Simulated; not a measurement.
# PdCl: a trial structure relaxed, part 3 of 3

Where does PdCl go from the start given, AuCd (B19) type (Pmma, No. 51)?

DFT PBE, scalar-relativistic, plane waves, PAW. The steps go on from the part before.

### 5 Full relaxation

Contents of input.yaml:

```yaml
crystal:
  lattice:
    - [3.2682239202, 0.0, 0.0]
    - [0.0, 3.4071952222, 0.0]
    - [0.0, 0.0, 3.6211510568]
  atoms:
    - { symbol: Pd, position: [0.5, 0.0, 0.0] }
    - { symbol: Cl, position: [0.5, 0.5, 0.5] }
basis:
  ecutwfc: 420
kpoints:
  mp_grid: { grid: [18, 16, 16] }
hamiltonian:
  xc: pbe
scf:
  occupations: { method: gaussian, width: 0.1 }
output:
  forces: true
  stress: true
  eigenvalues: true
relax:
  adjacent_minimum: "off"
  f_tol: 0.01
  max_steps: 80
  cell: { stress_tol: 0.05 }
```

On the command line:

```sh
> dft run input.yaml --threads 1 --pin off --max-ram 2560MiB --backend cpu --events-out ev --progress --plain --runs-dir out
```

What it wrote:

```text
Warning: RAYON_NUM_THREADS=1 ignored (pool sized by the plan → 1); use --threads N
Engine: dft, aarch64-unknown-linux-gnu
Pseudopotentials: kind: paw
Pseudopotential: Pd, paw, valence charge 18, recommended cutoff 420 eV (normal), Pd.paw
Pseudopotential: Cl, paw, valence charge 7, recommended cutoff 420 eV (normal), Cl.paw
Functional definition: PBE
  parameter kappa = 0.804
  parameter beta = 0.06672455060314922
  exchange = pbe_x(kappa = kappa, mu = beta*pi^2/3)
  correlation = pbe_c(beta = beta)
Crystal: 2 atoms, lattice volume = 40.323 Å³
Basis set: ecut = 420 eV, 781 PW (Γ), exchange–correlation on 48×48×50 points (8 copies of the dense FFT grid, shifted against one another)
Bands: 17, of which v1, the nominal top of the filled ones, is band 13 counted from 1 (12 counted from 0)
Symmetry: 8 space group operations
Space group: Pmmm (ITA 47), of the structure as read, at distance tolerance 3.4e-5 Å
k-points: 810 of 4608
Non-local potential: Pd, projectors of the file, l = 0: 2, l = 1: 2, l = 2: 2, l = 3: 1
Non-local potential: Cl, projectors of the file, l = 0: 2, l = 1: 2, l = 2: 2
PAW form: soft (Blöchl's): semilocal exchange-correlation on the pseudo side does not see the compensation charge
PAW one-centre angular grid: Pd, 590 points (default); XC on 64 Gauss nodes
PAW one-centre angular grid: Cl, 110 points (default); XC on 64 Gauss nodes
Initial density: superposition of atomic densities (neutral atoms: chi_scale 0, normalization atom), corrected by the library's trained network
Initial wavefunctions: pseudopotential atomic-orbital guess
Functional: x = pbe(κ = 0.804, μ = 0.2195149727645171), c = pbe(β = 0.06672455060314922)
SCF iter   1: F=—  HF=-8052.396301 eV  |F-HF|=—  |Δ(HF+E_count)|=         —  Δρ=6.20e-3  dr2=9.82e-3  ethr=1.77e-3  ⟨swp⟩=5.6  Hψ=70557  notcnv=0
preconditioner: auto → LDOS  [metal: Δε(μ)=0.001 eV  Ē_g=11.038 eV  σ=0.100 eV  W_gap=0.01  n_scr=6 (ndim 8)  ℏωp=24.1 eV  f_vac=0.034  D(μ)=1.35/eV (n_scr^D=6)  β→1.0]
SCF iter   2: F=—  HF=-8052.395244 eV  |F-HF|=—  |Δ(HF+E_count)|=   1.06e-3  Δρ=3.76e-3  dr2=1.81e-3  ethr=3.93e-5  ⟨swp⟩=2.8  Hψ=29603  notcnv=0  defer=3
SCF iter   3: F=—  HF=-8052.394727 eV  |F-HF|=—  |Δ(HF+E_count)|=   5.17e-4  Δρ=7.46e-4  dr2=2.44e-4  ethr=7.24e-6  ⟨swp⟩=3.0  Hψ=24417  notcnv=0  defer=3
SCF iter   4: F=—  HF=-8052.394689 eV  |F-HF|=—  |Δ(HF+E_count)|=   3.81e-5  Δρ=1.84e-4  dr2=1.70e-5  ethr=9.75e-7  ⟨swp⟩=1.4  Hψ=15849  notcnv=0  defer=3
SCF iter   5: F=—  HF=-8052.394686 eV  |F-HF|=—  |Δ(HF+E_count)|=   3.41e-6  Δρ=2.59e-5  dr2=1.76e-7  ethr=6.78e-8  ⟨swp⟩=2.3  Hψ=19309  notcnv=0  defer=3
SCF iter   6: F=-8052.394686 eV  HF=-8052.394686 eV  |F-HF|=5.12e-9  |Δ(HF+E_count)|=   4.93e-8  Δρ=5.45e-6  dr2=8.64e-9  ethr=4.00e-10  ⟨swp⟩=5.7  Hψ=58629  notcnv=0
SCF 1 converged in 6 iterations: F = -8052.394686 eV  dr2 = 8.64e-9
relax step   1: F+E_penalty+E_count = -8052.39468568 eV  Δ(F+E_penalty+E_count) = +0.000e0 eV  max|allowed force component| = 4.181e-29 eV/Å  Δτ_max = 0.0000 Å  P = +0.111 GPa  Ω = 40.323 Å³  (6 SCF iters, dr2 threshold 1.00e-7 eV, accepted)
Crystal: 2 atoms, lattice volume = 40.641 Å³
Basis set: ecut = 420 eV, 789 PW (Γ), exchange–correlation on 48×48×50 points (8 copies of the dense FFT grid, shifted against one another)
Initial density: handed on by an earlier stage of this run
Initial wavefunctions: those handed on with the density
iter 1 solved again at ethr=8.16e-7 eV; its pass at ethr=3.10e-3 eV (dr2=2.04e-4 eV) is discarded
SCF iter   1: F=—  HF=-8052.395550 eV  |F-HF|=—  |Δ(HF+E_count)|=         —  Δρ=9.37e-4  dr2=2.18e-4  ethr=8.16e-7  ⟨swp⟩=2.4  Hψ=90221  notcnv=0
preconditioner: auto → LDOS  [metal: Δε(μ)=0.003 eV  Ē_g=11.021 eV  σ=0.100 eV  W_gap=0.01  n_scr=6 (ndim 8)  ℏωp=24.0 eV  f_vac=0.033  D(μ)=1.35/eV (n_scr^D=6)  β→1.0]
SCF iter   2: F=—  HF=-8052.395549 eV  |F-HF|=—  |Δ(HF+E_count)|=   7.75e-7  Δρ=5.75e-4  dr2=7.00e-5  ethr=8.16e-7  ⟨swp⟩=2.2  Hψ=21907  notcnv=0
SCF iter   3: F=—  HF=-8052.395532 eV  |F-HF|=—  |Δ(HF+E_count)|=   1.67e-5  Δρ=1.37e-4  dr2=7.06e-6  ethr=2.80e-7  ⟨swp⟩=2.0  Hψ=22896  notcnv=0
SCF iter   4: F=—  HF=-8052.395531 eV  |F-HF|=—  |Δ(HF+E_count)|=   1.19e-6  Δρ=3.16e-5  dr2=4.35e-7  ethr=2.82e-8  ⟨swp⟩=2.1  Hψ=17392  notcnv=0
SCF iter   5: F=-8052.395531 eV  HF=-8052.395531 eV  |F-HF|=1.53e-8  |Δ(HF+E_count)|=   4.64e-8  Δρ=8.55e-6  dr2=2.14e-8  ethr=8.00e-10  ⟨swp⟩=4.5  Hψ=50408  notcnv=0
SCF 2 converged in 5 iterations: F = -8052.395531 eV  dr2 = 2.14e-8
relax step   2: F+E_penalty+E_count = -8052.39553084 eV  Δ(F+E_penalty+E_count) = -8.452e-4 eV  max|allowed force component| = 3.944e-31 eV/Å  Δτ_max = 0.0000 Å  P = -0.026 GPa  Ω = 40.641 Å³  energy of the carried Pulay correction = -4.450e-5 eV  (5 SCF iters, dr2 threshold 2.00e-7 eV, accepted)
Crystal: 2 atoms, lattice volume = 40.940 Å³
Basis set: ecut = 420 eV, 787 PW (Γ), exchange–correlation on 48×48×50 points (8 copies of the dense FFT grid, shifted against one another)
iter 1 solved again at ethr=1.27e-6 eV; its pass at ethr=3.10e-3 eV (dr2=3.17e-4 eV) is discarded
SCF iter   1: F=—  HF=-8052.396393 eV  |F-HF|=—  |Δ(HF+E_count)|=         —  Δρ=1.37e-3  dr2=3.79e-4  ethr=1.27e-6  ⟨swp⟩=2.0  Hψ=91920  notcnv=0
preconditioner: auto → LDOS  [metal: Δε(μ)=0.001 eV  Ē_g=11.006 eV  σ=0.100 eV  W_gap=0.00  n_scr=6 (ndim 8)  ℏωp=23.9 eV  f_vac=0.039  D(μ)=1.33/eV (n_scr^D=6)  β→1.0]
SCF iter   2: F=—  HF=-8052.396420 eV  |F-HF|=—  |Δ(HF+E_count)|=   2.68e-5  Δρ=7.06e-4  dr2=1.08e-4  ethr=1.27e-6  ⟨swp⟩=2.0  Hψ=22282  notcnv=0
SCF iter   3: F=—  HF=-8052.396398 eV  |F-HF|=—  |Δ(HF+E_count)|=   2.17e-5  Δρ=1.96e-4  dr2=1.25e-5  ethr=4.34e-7  ⟨swp⟩=2.0  Hψ=22930  notcnv=0
SCF iter   4: F=—  HF=-8052.396396 eV  |F-HF|=—  |Δ(HF+E_count)|=   2.39e-6  Δρ=4.33e-5  dr2=7.28e-7  ethr=5.01e-8  ⟨swp⟩=2.1  Hψ=17978  notcnv=0
SCF iter   5: F=-8052.396395 eV  HF=-8052.396395 eV  |F-HF|=3.51e-8  |Δ(HF+E_count)|=   8.90e-8  Δρ=1.07e-5  dr2=4.72e-8  ethr=8.00e-10  ⟨swp⟩=5.0  Hψ=58192  notcnv=0
SCF 3 converged in 5 iterations: F = -8052.396395 eV  dr2 = 4.72e-8
relax step   3: F+E_penalty+E_count = -8052.39639544 eV  Δ(F+E_penalty+E_count) = -8.646e-4 eV  max|allowed force component| = 7.100e-30 eV/Å  Δτ_max = 0.0000 Å  P = -0.066 GPa  Ω = 40.940 Å³  energy of the carried Pulay correction = -8.228e-5 eV  (5 SCF iters, dr2 threshold 2.00e-7 eV, accepted)
Crystal: 2 atoms, lattice volume = 40.840 Å³
Basis set: ecut = 420 eV, 783 PW (Γ), exchange–correlation on 48×48×50 points (8 copies of the dense FFT grid, shifted against one another)
iter 1 solved again at ethr=1.11e-6 eV; its pass at ethr=3.10e-3 eV (dr2=2.78e-4 eV) is discarded
SCF iter   1: F=—  HF=-8052.397000 eV  |F-HF|=—  |Δ(HF+E_count)|=         —  Δρ=1.30e-3  dr2=2.23e-4  ethr=1.11e-6  ⟨swp⟩=2.0  Hψ=92398  notcnv=0
preconditioner: auto → LDOS  [metal: Δε(μ)=0.004 eV  Ē_g=10.998 eV  σ=0.100 eV  W_gap=0.02  n_scr=6 (ndim 8)  ℏωp=24.0 eV  f_vac=0.038  D(μ)=1.32/eV (n_scr^D=6)  β→1.0]
SCF iter   2: F=—  HF=-8052.397078 eV  |F-HF|=—  |Δ(HF+E_count)|=   7.78e-5  Δρ=2.43e-4  dr2=1.71e-5  ethr=8.92e-7  ⟨swp⟩=2.2  Hψ=20056  notcnv=0
SCF iter   3: F=—  HF=-8052.397083 eV  |F-HF|=—  |Δ(HF+E_count)|=   4.75e-6  Δρ=1.01e-4  dr2=2.60e-6  ethr=6.85e-8  ⟨swp⟩=2.0  Hψ=22725  notcnv=0
SCF iter   4: F=—  HF=-8052.397082 eV  |F-HF|=—  |Δ(HF+E_count)|=   7.26e-7  Δρ=1.78e-5  dr2=1.28e-7  ethr=1.04e-8  ⟨swp⟩=2.8  Hψ=24003  notcnv=0
SCF iter   5: F=-8052.397082 eV  HF=-8052.397082 eV  |F-HF|=1.94e-9  |Δ(HF+E_count)|=   4.21e-8  Δρ=3.21e-6  dr2=5.06e-9  ethr=4.21e-10  ⟨swp⟩=4.0  Hψ=43750  notcnv=0
SCF 4 converged in 5 iterations: F = -8052.397082 eV  dr2 = 5.06e-9
relax step   4: F+E_penalty+E_count = -8052.39708185 eV  Δ(F+E_penalty+E_count) = -6.864e-4 eV  max|allowed force component| = 5.680e-29 eV/Å  Δτ_max = 0.0000 Å  P = -0.050 GPa  Ω = 40.840 Å³  energy of the carried Pulay correction = -7.083e-5 eV  (5 SCF iters, dr2 threshold 1.05e-7 eV, accepted)
Crystal: 2 atoms, lattice volume = 40.818 Å³
iter 1 solved again at ethr=3.81e-7 eV; its pass at ethr=3.10e-3 eV (dr2=9.52e-5 eV) is discarded
SCF iter   1: F=—  HF=-8052.397158 eV  |F-HF|=—  |Δ(HF+E_count)|=         —  Δρ=4.49e-4  dr2=2.66e-5  ethr=3.81e-7  ⟨swp⟩=3.3  Hψ=85586  notcnv=0
preconditioner: auto → LDOS  [metal: Δε(μ)=0.002 eV  Ē_g=11.008 eV  σ=0.100 eV  W_gap=0.01  n_scr=6 (ndim 8)  ℏωp=24.0 eV  f_vac=0.037  D(μ)=1.32/eV (n_scr^D=6)  β→1.0]
SCF iter   2: F=—  HF=-8052.397175 eV  |F-HF|=—  |Δ(HF+E_count)|=   1.74e-5  Δρ=1.13e-4  dr2=3.01e-6  ethr=1.06e-7  ⟨swp⟩=2.2  Hψ=20971  notcnv=0
SCF iter   3: F=—  HF=-8052.397175 eV  |F-HF|=—  |Δ(HF+E_count)|=   7.49e-7  Δρ=4.84e-5  dr2=4.41e-7  ethr=1.20e-8  ⟨swp⟩=2.0  Hψ=22564  notcnv=0
SCF iter   4: F=-8052.397174 eV  HF=-8052.397174 eV  |F-HF|=9.86e-9  |Δ(HF+E_count)|=   1.22e-7  Δρ=6.46e-6  dr2=1.65e-8  ethr=1.83e-10  ⟨swp⟩=2.8  Hψ=53668  notcnv=0
SCF 5 converged in 4 iterations: F = -8052.397174 eV  dr2 = 1.65e-8
relax step   5: F+E_penalty+E_count = -8052.39717442 eV  Δ(F+E_penalty+E_count) = -9.257e-5 eV  max|allowed force component| = 2.367e-30 eV/Å  Δτ_max = 0.0000 Å  P = +0.037 GPa  Ω = 40.818 Å³  energy of the carried Pulay correction = -6.353e-5 eV  (4 SCF iters, dr2 threshold 4.58e-8 eV, accepted)
Crystal: 2 atoms, lattice volume = 40.839 Å³
iter 1 solved again at ethr=1.35e-7 eV; its pass at ethr=3.10e-3 eV (dr2=3.38e-5 eV) is discarded
SCF iter   1: F=—  HF=-8052.397177 eV  |F-HF|=—  |Δ(HF+E_count)|=         —  Δρ=2.75e-4  dr2=1.03e-5  ethr=1.35e-7  ⟨swp⟩=3.3  Hψ=84125  notcnv=0
preconditioner: auto → LDOS  [metal: Δε(μ)=0.005 eV  Ē_g=11.005 eV  σ=0.100 eV  W_gap=0.03  n_scr=6 (ndim 8)  ℏωp=24.0 eV  f_vac=0.037  D(μ)=1.32/eV (n_scr^D=6)  β→1.0]
SCF iter   2: F=—  HF=-8052.397188 eV  |F-HF|=—  |Δ(HF+E_count)|=   1.08e-5  Δρ=4.54e-5  dr2=7.41e-7  ethr=4.13e-8  ⟨swp⟩=2.1  Hψ=20368  notcnv=0
SCF iter   3: F=—  HF=-8052.397188 eV  |F-HF|=—  |Δ(HF+E_count)|=   1.72e-7  Δρ=1.45e-5  dr2=6.19e-8  ethr=2.96e-9  ⟨swp⟩=2.0  Hψ=22189  notcnv=0
SCF iter   4: F=-8052.397188 eV  HF=-8052.397188 eV  |F-HF|=1.00e-9  |Δ(HF+E_count)|=   1.94e-8  Δρ=2.06e-6  dr2=2.05e-9  ethr=5.14e-11  ⟨swp⟩=4.4  Hψ=48291  notcnv=0
SCF 6 converged in 4 iterations: F = -8052.397188 eV  dr2 = 2.05e-9
relax step   6: F+E_penalty+E_count = -8052.39718783 eV  Δ(F+E_penalty+E_count) = -1.341e-5 eV  max|allowed force component| = 2.524e-29 eV/Å  Δτ_max = 0.0000 Å  P = +0.004 GPa  Ω = 40.839 Å³  energy of the carried Pulay correction = -6.761e-5 eV  (4 SCF iters, dr2 threshold 1.28e-8 eV, accepted)
Basis set: ecut = 420 eV, 783 PW (Γ), exchange–correlation on 48×48×48 points (8 copies of the dense FFT grid, shifted against one another)
Initial wavefunctions: pseudopotential atomic-orbital guess (no wavefunctions were taken with the density)
iter 1 solved again at ethr=1.50e-7 eV; its pass at ethr=3.10e-3 eV (dr2=3.76e-5 eV) is discarded
SCF iter   1: F=—  HF=-8052.396995 eV  |F-HF|=—  |Δ(HF+E_count)|=         —  Δρ=1.87e-4  dr2=7.19e-7  ethr=1.50e-7  ⟨swp⟩=2.9  Hψ=104202  notcnv=0
preconditioner: auto → LDOS  [metal: Δε(μ)=0.005 eV  Ē_g=11.005 eV  σ=0.100 eV  W_gap=0.03  n_scr=6 (ndim 8)  ℏωp=24.0 eV  f_vac=0.038  D(μ)=1.32/eV (n_scr^D=6)  β→1.0]
SCF iter   2: F=—  HF=-8052.397186 eV  |F-HF|=—  |Δ(HF+E_count)|=   1.91e-4  Δρ=2.44e-5  dr2=7.97e-8  ethr=2.88e-9  ⟨swp⟩=2.0  Hψ=23752  notcnv=0
SCF iter   3: F=—  HF=-8052.397186 eV  |F-HF|=—  |Δ(HF+E_count)|=   8.63e-8  Δρ=4.45e-6  dr2=2.53e-9  ethr=3.19e-10  ⟨swp⟩=2.1  Hψ=22193  notcnv=0
SCF iter   4: F=—  HF=-8052.397186 eV  |F-HF|=—  |Δ(HF+E_count)|=   5.41e-8  Δρ=9.42e-7  dr2=1.65e-10  ethr=1.01e-11  ⟨swp⟩=2.0  Hψ=22536  notcnv=0
SCF iter   5: F=-8052.397186 eV  HF=-8052.397186 eV  |F-HF|=4.55e-12  |Δ(HF+E_count)|=  8.08e-10  Δρ=1.90e-7  dr2=8.91e-12  ethr=1.00e-12  ⟨swp⟩=5.7  Hψ=56191  notcnv=0
SCF 7 converged in 5 iterations: F = -8052.397186 eV  dr2 = 8.91e-12
relax step   7: F+E_penalty+E_count = -8052.39718566 eV  Δ(F+E_penalty+E_count) = +2.173e-6 eV  max|allowed force component| = 0.000e0 eV/Å  Δτ_max = 0.0000 Å  P = +0.003 GPa  Ω = 40.839 Å³  stress off target by 1.18e-2 GPa  SCF on the basis re-selected at this cell (its energy is not comparable with the rows above)  (5 SCF iters)
basis re-selected at this cell: Δ(F+E_penalty+E_count) = +2.173e-6 eV, ΔP = -0.001 GPa vs the last step (what re-selecting the basis moved, of the pressure what is left beyond the Pulay correction that the steps carried, after the strain that the cell walked since its last selection, with what the two solves' SCF thresholds leave and, on support functions, any second-order correction that the steps lacked; it is no measure of the basis error at this ecutwfc). The dense FFT grid was sized anew with the basis: this SCF ran on 24×24×24 points, the steps before it on 24×24×25, so part of this shift can come from that change (see relax.cell in the input reference). This SCF's stress stands 1.18e-2 GPa from its target on what of the cell is left free (relax.cell.stress_tol is 5.00e-2 GPa) and its largest allowed force component is 0.00e0 eV/Å (relax.f_tol is 1.00e-2 eV/Å): within both
SCF converged after 5 iterations
Free energy (F): -8052.397186 eV
Harris-Foulkes:  -8052.397186 eV  (|F-HF|=4.55e-12)
Internal energy: -8052.390599 eV  (E = F + TS)
E sigma→0 (E₀):  -8052.393892 eV
Entropy (-TS):   -0.006586 eV (-3.293 meV/atom)
Fermi energy:    9.143804 eV
--- Per-component energies (eV) ---
  E_band       = -305.006202
  E_kinetic    = 675.159122
  E_local      = -2923.180770  (includes V_loc(G=0)·N_el)
  E_nonlocal   = 248.914074
  E_hartree    = 1176.908253
  E_xc         = -273.845745
  E_vxc        = -331.029080  (∫ρ·V_xc dr)
  E_paw        = -4411.290351  (= ΣΔE_a)
  E_vpaw       = -328.686196  (= ΣTr[D̂ρ^β])
  E_aug_tail   = 0.000290  (compensation charges beyond the density's cutoff)
  E_ewald      = -2545.055473
  E_smearing   = -0.006586  (= −TS)
  E_closure    = 0.000000  (closes the sum)
  Σ components = -8052.397186   (vs F -8052.397186, Δ=0.00e0)
--- Forces (eV/Å), atoms counted from 1 ---
  atom   1  Pd     0.00000000     0.00000000     0.00000000
  atom   2  Cl     0.00000000     0.00000000     0.00000000
  max |Σ_I F_I| component: 0.00e0 eV/Å
--- Stress (GPa, compression-positive) ---
       -0.002061      -0.000000      -0.000000
       -0.000000      -0.000503      -0.000000
       -0.000000      -0.000000       0.011846
  P = ⅓ Tr σ = 0.0031 GPa (0.031 kbar)
--- Band table (eV; the first three rows and the last of 810) ---
  k-point 0: bands = ["-74.2333", "-40.1376", "-40.1366", "-39.7289", "-7.3291", "5.3985", "5.4120", "6.2251", "6.7088", "6.8492", "6.9608", "8.0938", "8.0969", "10.3950", "17.7438", "18.7191", "22.2353"]
  k-point 1: bands = ["-74.2333", "-40.1375", "-40.1371", "-39.7289", "-7.3112", "5.1460", "5.2210", "6.3810", "6.6710", "6.8603", "7.1931", "8.0965", "8.1464", "10.5758", "17.7360", "18.6081", "22.0134"]
  k-point 2: bands = ["-74.2332", "-40.1387", "-40.1373", "-39.7288", "-7.2593", "4.6109", "4.8610", "6.5746", "6.6392", "6.8943", "7.7148", "8.1042", "8.2769", "11.0547", "17.7008", "18.3012", "21.4352"]
  k-point 809: bands = ["-74.2312", "-40.1478", "-40.1471", "-39.7512", "-6.4811", "4.1993", "4.2036", "5.1371", "6.9251", "6.9277", "8.1075", "8.2099", "8.2593", "13.9896", "15.0920", "17.2180", "17.2255"]
--- Relaxed structure (6 steps of the walk, 6 accepted, 1 SCFs on fresh bases) ---
  F+E_penalty+E_count = -8052.39718566 eV   max|allowed force component| = 0.000e0 eV/Å   (the final SCF, on the basis selected at the relaxed cell)
  cell:  # Å, volume = 40.8388 Å³
    - [3.3108786830465737, 1.4409097894124167e-32, -4.799967451376901e-32]
    - [1.5021801045403152e-32, 3.514863796883925, -3.0617683659420434e-33]
    - [-5.318305355884372e-32, -3.2540330186448686e-33, 3.50930326671759]
  atoms:
    - { symbol: Pd, position: [0.49999999999999994, -3.4211388289180104e-49, 1.3684555315672042e-48] }
    - { symbol: Cl, position: [0.49999999999999994, 0.49999999999999994, 0.49999999999999994] }
```

It took 3.5 min on 1 thread of Arm Neoverse V1, shared host; peak memory 0.73 GiB.

The steps of the relaxation:

| step | E - E(step 1) (eV/cell) | largest force component (eV/Å) | pressure (GPa) | volume (Å³) |
| --- | --- | --- | --- | --- |
| 1 | 0.0000 | 0.0000 | 0.11 | 40.32 |
| 2 | -0.0008 | 0.0000 | -0.03 | 40.64 |
| 3 | -0.0017 | 0.0000 | -0.07 | 40.94 |
| 4 | -0.0024 | 0.0000 | -0.05 | 40.84 |
| 5 | -0.0025 | 0.0000 | 0.04 | 40.82 |
| 6 | -0.0025 | 0.0000 | 0.00 | 40.84 |
| 7 | -0.0025 | 0.0000 | 0.00 | 40.84 |

Step 1 is the start. Step 7 repeats the geometry before it on a plane-wave basis chosen anew for that cell, so its energy need not be comparable with the rows above.

|  | before | after | change |
| --- | --- | --- | --- |
| a (Å) | 3.268 | 3.311 | +1.3 % |
| b (Å) | 3.407 | 3.515 | +3.2 % |
| c (Å) | 3.621 | 3.509 | -3.1 % |
| volume (Å³/atom) | 20.16 | 20.42 | +1.3 % |
| shortest distance (Å) | 2.486 | 2.483 | -0.1 % |
| space group (0.01 Å) | Pmmm | P4/mmm | changed |

The run keeps the 8 symmetry operations of the start, so it could not have lowered the symmetry.

### 6 Variant: ecutwfc 33.1 Ry, ecutrho_ratio 8

Contents of input.yaml:

```yaml
crystal:
  lattice:
    - [3.310878683, 0.0, 0.0]
    - [0.0, 3.5148637969, 0.0]
    - [0.0, 0.0, 3.5093032667]
  atoms:
    - { symbol: Pd, position: [0.5, 0.0, 0.0] }
    - { symbol: Cl, position: [0.5, 0.5, 0.5] }
basis:
  ecutwfc: "33.1 Ry"
  ecutrho_ratio: 8
kpoints:
  mp_grid: { grid: [18, 16, 16] }
hamiltonian:
  xc: pbe
scf:
  occupations: { method: gaussian, width: 0.1 }
output:
  forces: true
  eigenvalues: true
  stress: true
```

On the command line:

```sh
> dft run input.yaml --threads 1 --pin off --max-ram 2560MiB --backend cpu --events-out ev --progress --plain --runs-dir out
```

What it wrote, cut to the lines that bear on the results:

```text
Warning: RAYON_NUM_THREADS=1 ignored (pool sized by the plan → 1); use --threads N
[...]
[... 4 set-up lines as earlier in the session ...]
[...]
Crystal: 2 atoms, lattice volume = 40.839 Å³
[...]
  atom   2  Cl     0.00000000     0.00000000     0.00000000
[...]
--- Stress (GPa, compression-positive) ---
        0.001108       0.000000       0.000000
        0.000000      -0.007796       0.000000
        0.000000       0.000000       0.004634
  P = ⅓ Tr σ = -0.0007 GPa (-0.007 kbar)
--- Band table (eV; the first three rows and the last of 810) ---
  k-point 0: bands = ["-74.2353", "-40.1388", "-40.1378", "-39.7306", "-7.3294", "5.3983", "5.4118", "6.2252", "6.7085", "6.8491", "6.9609", "8.0934", "8.0965", "10.3946", "17.7434", "18.7187", "22.2348"]
[...]
```

It took 32 s on 1 thread of Arm Neoverse V1, shared host; peak memory 0.73 GiB.

| run | ending | energy change | pressure (GPa) | gap (eV) | force (eV/Å) | cycles | time |
| --- | --- | --- | --- | --- | --- | --- | --- |
| step 5 | converged | 0 | 0.0 | 0.00 | 0.00 | - | 3.5 min |
| variant | converged | -0.6 meV/atom | 0.0 | 0.00 | 0.00 | 6 | 32 s |

Changing the cutoff and numerical grids moves the energy by -0.6 meV/atom.

### 7 Results

This closing draws on all 3 parts. Changes of volume or cell count from the first structure of part 1.

Formation energies count from the elements, computed with the same settings in runs not shown here.

```
                          quantity                                                                      value
                              cell  a = 3.512 Å, b = 3.512 Å, c = 3.311 Å, α = 90.00°, β = 90.00°, γ = 90.00°
                       space group                                                           P4/mmm (No. 123)
                            volume                                                              20.42 Å³/atom
                   gap on the mesh                                                               none (metal)
formation energy from the elements                                                             -0.049 eV/atom
```

What this shows: The structure ended in another space group than at the start: Pmma to P4/mmm. With -0.05 eV/atom it lies under the elements, which doesn't yet make it stable against other compounds of them. A spin-polarised run here lost its starting moments, which speaks against magnetism, though one start doesn't rule it out.
